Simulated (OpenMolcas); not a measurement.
# C2H8OSi (SMILES CC[SiH2]O): a chain of runs

Aim: the energy (HF/ANO-RCC-MB), then a single-point energy (CASSCF(2,2)/ANO-RCC-VDZP), then an energy scan (CASPT2(2,2)/ANO-RCC-VDZP), then the energy along one coordinate (SC-NEVPT2(2,2)/ANO-RCC-VDZP), then an energy scan (MC-PDFT[tPBE](2,2)/ANO-RCC-VDZP) of C2H8OSi. 

The calculation is run with OpenMolcas 26.06.

**1. The structure to begin with**

C2H8OSi: 12 atoms, total charge 0, spin state singlet. As SMILES, `CC[SiH2]O`. The coordinates come from a PBE0-D4/def2-TZVP relaxation. This is one conformer, not always the lowest.

Bond lengths: C1–C2 1.526 Å, C2–Si3 1.868 Å, Si3–O4 1.653 Å, C1–H5 1.094 Å, C1–H6 1.093 Å, C1–H7 1.093 Å, C2–H8 1.096 Å, C2–H9 1.097 Å, Si3–H10 1.494 Å, Si3–H11 1.484 Å, O4–H12 0.957 Å. Some angles: C1–C2–Si3 113.6°, C2–Si3–O4 112.4°, C1–C2–H8 110.5°, C1–C2–H9 110.5°, Si3–C2–H8 108.4°, Si3–C2–H9 107.5°, C2–C1–H5 111.5°, C2–C1–H6 111.3°, C2–C1–H7 111.8°, C2–Si3–H10 108.7°.

**2. A single-point energy at HF/ANO-RCC-MB (DKH2) (run 1)**

Contents of input.xyz:

```xyz
12

C     -1.462000    -0.315100    -0.130400
C     -0.193100    -0.595200     0.670600
Si     1.348100     0.138200    -0.088600
O      1.258000     1.782700    -0.229600
H     -1.384700    -0.701300    -1.150800
H     -1.659100     0.758300    -0.198700
H     -2.341400    -0.775300     0.326800
H     -0.292100    -0.210900     1.691700
H     -0.031100    -1.675800     0.767200
H      1.555800    -0.473500    -1.435500
H      2.530600    -0.124900     0.769100
H      0.748100     2.137600    -0.957900
```

Contents of step1.input:

```
* C2H8OSi Hartree-Fock
&GATEWAY
COORD = input.xyz
BASIS = ANO-RCC-MB
GROUP = NoSym
&SEWARD
&SCF
PRORBITALS = 0
&LOCALISATION
OCCUPIED
FREEZE
PIPEK-MEZEY
&LOCALISATION
FILEORB = $Project.LocOrb
VIRTUAL
PIPEK-MEZEY
```

On the command line:

```sh
$ export MOLCAS_MEM=1860
$ pymolcas step1.input > step1.log
```

Output:

```text
--- Start Module: gateway ---
[...]
--- Stop Module: gateway /rc=_RC_ALL_IS_WELL_ ---
[...]
      Basis functions           32
[...]
       Convergence after  10 Iterations
[...]
::    Total SCF energy                               -444.6620059670
[...]
      Total spin, S                                     0.0000000000
[...]
      Total electronic charge=   42.000000
      Total            charge=   -0.000000
[...]
      Dipole Moment (debye):
      Origin of the operator (angstrom)=    0.4879    0.2681    0.0019
                   X= -1.2165E+00               Y= -9.6685E-01               Z= -8.4750E-01           Total=  1.7700E+00
      Quadrupole Moment (debye*angstrom):
[...]
--- Start Module: localisation ---
[...]
--- Stop Module: localisation /rc=_RC_ALL_IS_WELL_ ---
--- Start Module: localisation ---
[...]
--- Stop Module: localisation /rc=_RC_ALL_IS_WELL_ ---
[...]
```

Run time: 3.3 s. Hardware: 1 thread of Intel Xeon 6975P-C (Granite Rapids), shared host; peak memory 0.38 GiB.

**3. The energy at CASSCF(2,2)/ANO-RCC-VDZP (DKH2, RICD fitting) (run 2)**

input.xyz is that of step 2.

Contents of step2.inp:

```
* C2H8OSi CASSCF

&gateway
 coord
 input.xyz
 basis
 ANO-RCC-MB
 group
 NoSym

&seward

&rasscf
 fileorb
 $CurrDir/step1.LocOrb
 alter
 2
 1 16 21
 1 22 29
 spin
 1
 nactel
 2 0 0
 inactive
 20
 ras2
 2
 orblisting
 Nothing
>>> COPY $Project.RunFile RUNFIL1
>>> COPY $Project.RasOrb INPORB

&gateway
 coord
 input.xyz
 basis
 ANO-RCC-VDZP
 group
 NoSym
 ricd

&seward
>>> COPY $Project.RunFile RUNFIL2

&expbas

&rasscf
 fileorb
 $Project.ExpOrb
 spin
 1
 nactel
 2 0 0
 inactive
 20
 ras2
 2
 orblisting
 Nothing
```

On the command line:

```sh
$ export MOLCAS_MEM=1860
$ pymolcas step2.inp > step2.log
```

Output:

```text
--- Start Module: gateway ---
[...]
--- Stop Module: gateway /rc=_RC_ALL_IS_WELL_ ---
[...]
      Basis functions           32
[...]
      Number of active orbitals                  2
[...]
      Spin quantum number                      0.0
[...]
      Active orbitals                            2
[...]
      Number of CSFs                             3
[...]
      Number of root(s) required                 1
[...]
      Convergence after  9 iterations
[...]
      printout of CI-coefficients larger than  0.05 for root  1
      energy=    -444.675568
      conf/sym  11     Coeff  Weight
             1  20   0.99572 0.99146
             3  02  -0.09241 0.00854
      Natural orbitals and occupation numbers for root  1
      sym 1:   1.982920   0.017080
      ************************************************************************************************************************
      *                                                    Final results                                                     *
[...]
::    RASSCF root number  1 Total energy:   -444.67556763
[...]
      Basis functions          100
[...]
--- Start Module: expbas ---
[...]
--- Stop Module: expbas /rc=_RC_ALL_IS_WELL_ ---
--- Start Module: rasscf ---
[...]
      Convergence after 11 iterations
[...]
      Natural orbitals and occupation numbers for root  1
      sym 1:   1.984036   0.015964
      ************************************************************************************************************************
      *                                                    Final results                                                     *
[...]
::    RASSCF root number  1 Total energy:   -445.00405925
[...]
      Total electronic charge=   42.000000
      Total            charge=   -0.000000
[...]
      Dipole Moment (debye):
      Origin of the operator (angstrom)=    0.4879    0.2681    0.0019
                   X= -1.4437E+00               Y= -6.7783E-01               Z= -7.4816E-01           Total=  1.7616E+00
      Quadrupole Moment (debye*angstrom):
[...]
--- Stop Module: rasscf /rc=_RC_ALL_IS_WELL_ ---
[...]
```

Run time: 10 s. Hardware: 1 thread of Intel Xeon 6975P-C (Granite Rapids), shared host; peak memory 0.38 GiB.

**4. An energy scan at CASPT2(2,2)/ANO-RCC-VDZP (DKH2, RICD fitting, ipea shift 0.25 Eh, pt2 variant SS) (run 3)**

Contents of step3.inp:

```
>>> COPY $CurrDir/step2.RasOrb $Project.RasOrb
>>> ForEach K in (1, 2, 3, 4, 5, 6, 7, 8, 9)

&GATEWAY
 Coord=$CurrDir/point$K.xyz
 Basis=ANO-RCC-VDZP
 Group=NoSym
 RICD

&SEWARD

&RASSCF
 FileOrb=$Project.RasOrb
 Spin=1
 Nactel=2 0 0
 Inactive=20
 Ras2=2
 OrbListing=Nothing

&CASPT2
 Imaginary=0.2
 Frozen=8
>>> EndDo
```

On the command line:

```sh
$ export MOLCAS_MEM=1860
$ pymolcas step3.inp > step3.log
```

Output:

```text
[...]
      Basis functions          100
[...]
      Number of active orbitals                  2
[...]
      Spin quantum number                      0.0
[...]
      Active orbitals                            2
[...]
      Number of CSFs                             3
[...]
      Number of root(s) required                 1
[...]
      Convergence after 10 iterations
[...]
      Natural orbitals and occupation numbers for root  1
      sym 1:   1.990685   0.009315
      ************************************************************************************************************************
      *                                                    Final results                                                     *
[...]
::    RASSCF root number  1 Total energy:   -444.98269436
[...]
::    CASPT2 Root  1     Total energy:   -445.56895506
[...]
      Convergence after 10 iterations
[...]
      Natural orbitals and occupation numbers for root  1
      sym 1:   1.984062   0.015938
      ************************************************************************************************************************
      *                                                    Final results                                                     *
[...]
      Convergence after 12 iterations
[...]
      Natural orbitals and occupation numbers for root  1
      sym 1:   1.729333   0.270667
      ************************************************************************************************************************
      *                                                    Final results                                                     *
[...]
      Convergence after 12 iterations
[...]
      Natural orbitals and occupation numbers for root  1
      sym 1:   1.484301   0.515699
      ************************************************************************************************************************
      *                                                    Final results                                                     *
[...]
      Convergence after 10 iterations
[...]
      Natural orbitals and occupation numbers for root  1
      sym 1:   1.225503   0.774497
      ************************************************************************************************************************
      *                                                    Final results                                                     *
[...]
::    RASSCF root number  1 Total energy:   -444.85877120
[...]
::    CASPT2 Root  1     Total energy:   -445.41632584
[...]
      Convergence after  8 iterations
[...]
::    RASSCF root number  1 Total energy:   -444.85683772
[...]
::    CASPT2 Root  1     Total energy:   -445.41293335
[...]
```

Wall time 67 s (1 thread of Intel Xeon 6975P-C (Granite Rapids), shared host); peak memory 0.083 GiB.

The scan, from its lowest point:

| C2–C1 (Å) | energy (kJ/mol) |
| --- | --- |
| 1.374 | 47.0 |
| 1.526 | 0.0 |
| 1.679 | 21.4 |
| 1.908 | 102.7 |
| 2.213 | 223.3 |
| 2.595 | 338.4 |
| 3.053 | 413.3 |
| 3.664 | 447.7 |
| 4.579 | 456.6 |

**5. The energy along one coordinate at SC-NEVPT2(2,2)/ANO-RCC-VDZP (DKH2, RICD fitting, pt2 variant SC-NEVPT2) (run 4)**

Contents of step4.inp:

```
* C2H8OSi NEVPT2
>>> EXPORT MOLCAS_PRINT=2
>>> COPY $CurrDir/step2.RasOrb $Project.RasOrb
>>> ForEach K in (1, 2, 3, 4, 5, 6, 7, 8, 9)
&GATEWAY
Coord=$CurrDir/point$K.xyz
Basis=ANO-RCC-VDZP
Group=NoSym
RICD
&SEWARD
&RASSCF
FileOrb=$Project.RasOrb
Spin=1
Nactel=2 0 0
Inactive=20
Ras2=2
OrbListing=Nothing
&CASPT2
SC-NEVPT2
Frozen=8
>>> EndDo
```

On the command line:

```sh
$ export MOLCAS_MEM=1860
$ pymolcas step4.inp > step4.log
```

Output:

```text
[...]
      Basis functions          100
[...]
      Number of active orbitals                  2
[...]
      Spin quantum number                      0.0
[...]
      Active orbitals                            2
[...]
      Number of CSFs                             3
[...]
      Number of root(s) required                 1
[...]
      Convergence after 10 iterations
[...]
      printout of CI-coefficients larger than  0.05 for root  1
      energy=    -444.982694
      conf/sym  11     Coeff  Weight
             1  20   0.99767 0.99534
             3  02  -0.06825 0.00466
      Natural orbitals and occupation numbers for root  1
      sym 1:   1.990685   0.009315
      ************************************************************************************************************************
      *                                                    Final results                                                     *
[...]
::    RASSCF root number  1 Total energy:   -444.98269436
[...]
      E2 (Variational):          -0.5817301328
[...]
::    SC-NEVPT2 Root  1     Total energy:   -445.56436878
[...]
      Convergence after 10 iterations
[...]
      Natural orbitals and occupation numbers for root  1
      sym 1:   1.984062   0.015938
      ************************************************************************************************************************
      *                                                    Final results                                                     *
[...]
      Convergence after 12 iterations
[...]
      Natural orbitals and occupation numbers for root  1
      sym 1:   1.729333   0.270667
      ************************************************************************************************************************
      *                                                    Final results                                                     *
[...]
      Convergence after 12 iterations
[...]
      Natural orbitals and occupation numbers for root  1
      sym 1:   1.484301   0.515699
      ************************************************************************************************************************
      *                                                    Final results                                                     *
[...]
      Convergence after 10 iterations
[...]
::    RASSCF root number  1 Total energy:   -444.85877120
[...]
::    SC-NEVPT2 Root  1     Total energy:   -445.41207714
[...]
      Convergence after  8 iterations
[...]
::    RASSCF root number  1 Total energy:   -444.85683772
[...]
      E2 (Variational):          -0.5520270362
[...]
      Reference weight:           0.84004
[...]
::    SC-NEVPT2 Root  1     Total energy:   -445.40886476
[...]
```

It took 62 s on 1 thread of Intel Xeon 6975P-C (Granite Rapids), shared host; peak memory 0.083 GiB.

The scan, from its lowest point:

```
C2–C1 (Å)  energy (kJ/mol)
    1.374             50.4
    1.526              0.0
    1.679             18.5
    1.908             97.4
    2.213            218.7
    2.595            338.1
    3.053            416.1
    3.664            450.2
    4.579            458.6
```

**6. An energy scan at MC-PDFT[tPBE](2,2)/ANO-RCC-VDZP (DKH2, RICD fitting) (run 5)**

Contents of step5.input:

```
>>> COPY $CurrDir/step2.RasOrb $Project.RasOrb
>>> ForEach K in (1, 2, 3, 4, 5, 6, 7, 8, 9)
&GATEWAY
Coord=$CurrDir/point$K.xyz
Basis=ANO-RCC-VDZP
Group=NoSym
RICD
&SEWARD
&RASSCF
FileOrb=$Project.RasOrb
Spin=1
Nactel=2 0 0
Inactive=20
Ras2=2
OrbListing=Nothing
&MCPDFT
KSDFT=T:PBE
>>> EndDo
```

On the command line:

```sh
$ export MOLCAS_MEM=1860
$ pymolcas step5.input > step5.log
```

Output:

```text
--- Start Module: gateway ---
[...]
      Basis functions          100
[...]
      Number of active orbitals                  2
[...]
      Spin quantum number                      0.0
[...]
      Active orbitals                            2
[...]
      Number of CSFs                             3
[...]
      Number of root(s) required                 1
[...]
      Convergence after 10 iterations
[...]
      printout of CI-coefficients larger than  0.05 for root  1
      energy=    -444.982694
      conf/sym  11     Coeff  Weight
             1  20   0.99767 0.99534
             3  02  -0.06825 0.00466
      Natural orbitals and occupation numbers for root  1
      sym 1:   1.990685   0.009315
      ************************************************************************************************************************
      *                                                    Final results                                                     *
[...]
::    RASSCF root number  1 Total energy:   -444.98269436
[...]
::    MCPDFT root number  1 Total energy:   -446.14167368
[...]
      Convergence after 10 iterations
[...]
      Natural orbitals and occupation numbers for root  1
      sym 1:   1.984062   0.015938
      ************************************************************************************************************************
      *                                                    Final results                                                     *
[...]
      Convergence after 12 iterations
[...]
      Natural orbitals and occupation numbers for root  1
      sym 1:   1.729333   0.270667
      ************************************************************************************************************************
      *                                                    Final results                                                     *
[...]
      Convergence after 12 iterations
[...]
      Natural orbitals and occupation numbers for root  1
      sym 1:   1.484301   0.515699
      ************************************************************************************************************************
      *                                                    Final results                                                     *
[...]
      Convergence after 10 iterations
[...]
::    RASSCF root number  1 Total energy:   -444.85877120
[...]
::    MCPDFT root number  1 Total energy:   -445.97696555
[...]
      Convergence after  8 iterations
[...]
::    RASSCF root number  1 Total energy:   -444.85683772
[...]
      Total electronic charge=   42.000000
      Total            charge=   -0.000000
[...]
::    MCPDFT root number  1 Total energy:   -445.97405003
[...]
```

Run time: 70 s. Hardware: 1 thread of Intel Xeon 6975P-C (Granite Rapids), shared host; peak memory 0.083 GiB.

The scan, from its lowest point:

| C2–C1 (Å) | energy (kJ/mol) |
| --- | --- |
| 1.374 | 44.7 |
| 1.526 | 0.0 |
| 1.679 | 22.0 |
| 1.908 | 103.8 |
| 2.213 | 228.4 |
| 2.595 | 353.9 |
| 3.053 | 439.5 |
| 3.664 | 477.1 |
| 4.579 | 484.8 |

**7. Outcome**

| quantity | value |
| --- | --- |
| run 1, HF/ANO-RCC-MB: total energy | -444.66201 Eh |
| run 1, HF/ANO-RCC-MB: dipole moment | 1.77 D |
| run 1, HF/ANO-RCC-MB: HOMO energy | -12.19 eV |
| run 1, HF/ANO-RCC-MB: LUMO energy | 7.19 eV |
| run 1, HF/ANO-RCC-MB: HOMO–LUMO gap | 19.38 eV |
| run 2, CASSCF(2,2)/ANO-RCC-VDZP: total energy | -445.00406 Eh |
| run 2, CASSCF(2,2)/ANO-RCC-VDZP: dipole moment (CASSCF density) | 1.76 D |
| run 3, CASPT2(2,2)/ANO-RCC-VDZP: lowest energy of the scan | -445.58686 Eh |
| run 4, SC-NEVPT2(2,2)/ANO-RCC-VDZP: lowest energy of the scan | -445.58355 Eh |
| run 5, MC-PDFT[tPBE](2,2)/ANO-RCC-VDZP: lowest energy of the scan | -446.15869 Eh |
